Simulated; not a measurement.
# TaSnO3: the cost of one run

Method: DFT r2SCAN, scalar-relativistic, plane waves, PAW.

### Step 1. The starting structure

It takes space group Pm-3m (No. 221, cubic). Conventional cell: a = 3.880 Å, b = 3.880 Å, c = 3.880 Å, α = 90.00°, β = 90.00°, γ = 90.00°. Ta (site symmetry m-3m) is surrounded by 6 O at 1.94 Å. Sn (site symmetry m-3m) is surrounded by 12 O at 2.74 Å. O (site symmetry 4/mmm) has 2 Ta at 1.94 Å and 4 Sn at 2.74 Å in its first shell of neighbours.

Coordinates:

```cif
data_structure
_symmetry_space_group_name_H-M 'P 1'
_symmetry_Int_Tables_number 1
_cell_length_a 3.8800
_cell_length_b 3.8800
_cell_length_c 3.8800
_cell_angle_alpha 90.000
_cell_angle_beta 90.000
_cell_angle_gamma 90.000
_cell_volume 58.41
loop_
_atom_site_label
_atom_site_type_symbol
_atom_site_fract_x
_atom_site_fract_y
_atom_site_fract_z
_atom_site_occupancy
Ta1 Ta 0.50000 0.50000 0.50000 1
Sn1 Sn 0.00000 0.00000 0.00000 1
O1 O 0.00000 0.50000 0.50000 1
O2 O 0.50000 0.00000 0.50000 1
O3 O 0.50000 0.50000 0.00000 1
```

No relaxation comes first: the listed cell is the starting point.

### Step 2. Zero of energy

Reference values: F = -17690.5047 eV; pressure 32.50 GPa; largest force 0.000 eV/Å; gap on the mesh none (metal). It was computed beforehand with the settings of the runs below.

### Step 3. Setting up shifting one sublattice

Every Ta atom is moved by x along the Cartesian unit vector (-0.577, -0.577, -0.577); the cell and all other atoms stay fixed. Forces below are components along that vector, summed over the moved atoms.

### Step 4. At x = -0.300 Å

input.yaml

```yaml
crystal:
  lattice:
    - [3.88, 0.0, 0.0]
    - [0.0, 3.88, 0.0]
    - [0.0, 0.0, 3.88]
  atoms:
    - { symbol: Ta, position: [0.5446404847, 0.5446404847, 0.5446404847] }
    - { symbol: Sn, position: [0.0, 0.0, 0.0] }
    - { symbol: O, position: [0.0, 0.5, 0.5] }
    - { symbol: O, position: [0.5, 0.0, 0.5] }
    - { symbol: O, position: [0.5, 0.5, 0.0] }
basis:
  ecutwfc: 500
kpoints:
  mp_grid: { grid: [12, 12, 12] }
hamiltonian:
  xc: r2scan
scf:
  occupations: { method: gaussian, width: 0.15 }
output:
  forces: true
  stress: true
  eigenvalues: true
```

Run with:

```
$ dft run input.yaml --threads 1 --pin off --max-ram 2560MiB --backend cpu --events-out ev --progress --plain --runs-dir out
```

**Question.** How long does this run take on 1 thread of Arm Neoverse V1, shared host, and how much memory does it need?

About 77 s, with a peak of 0.62 GiB.
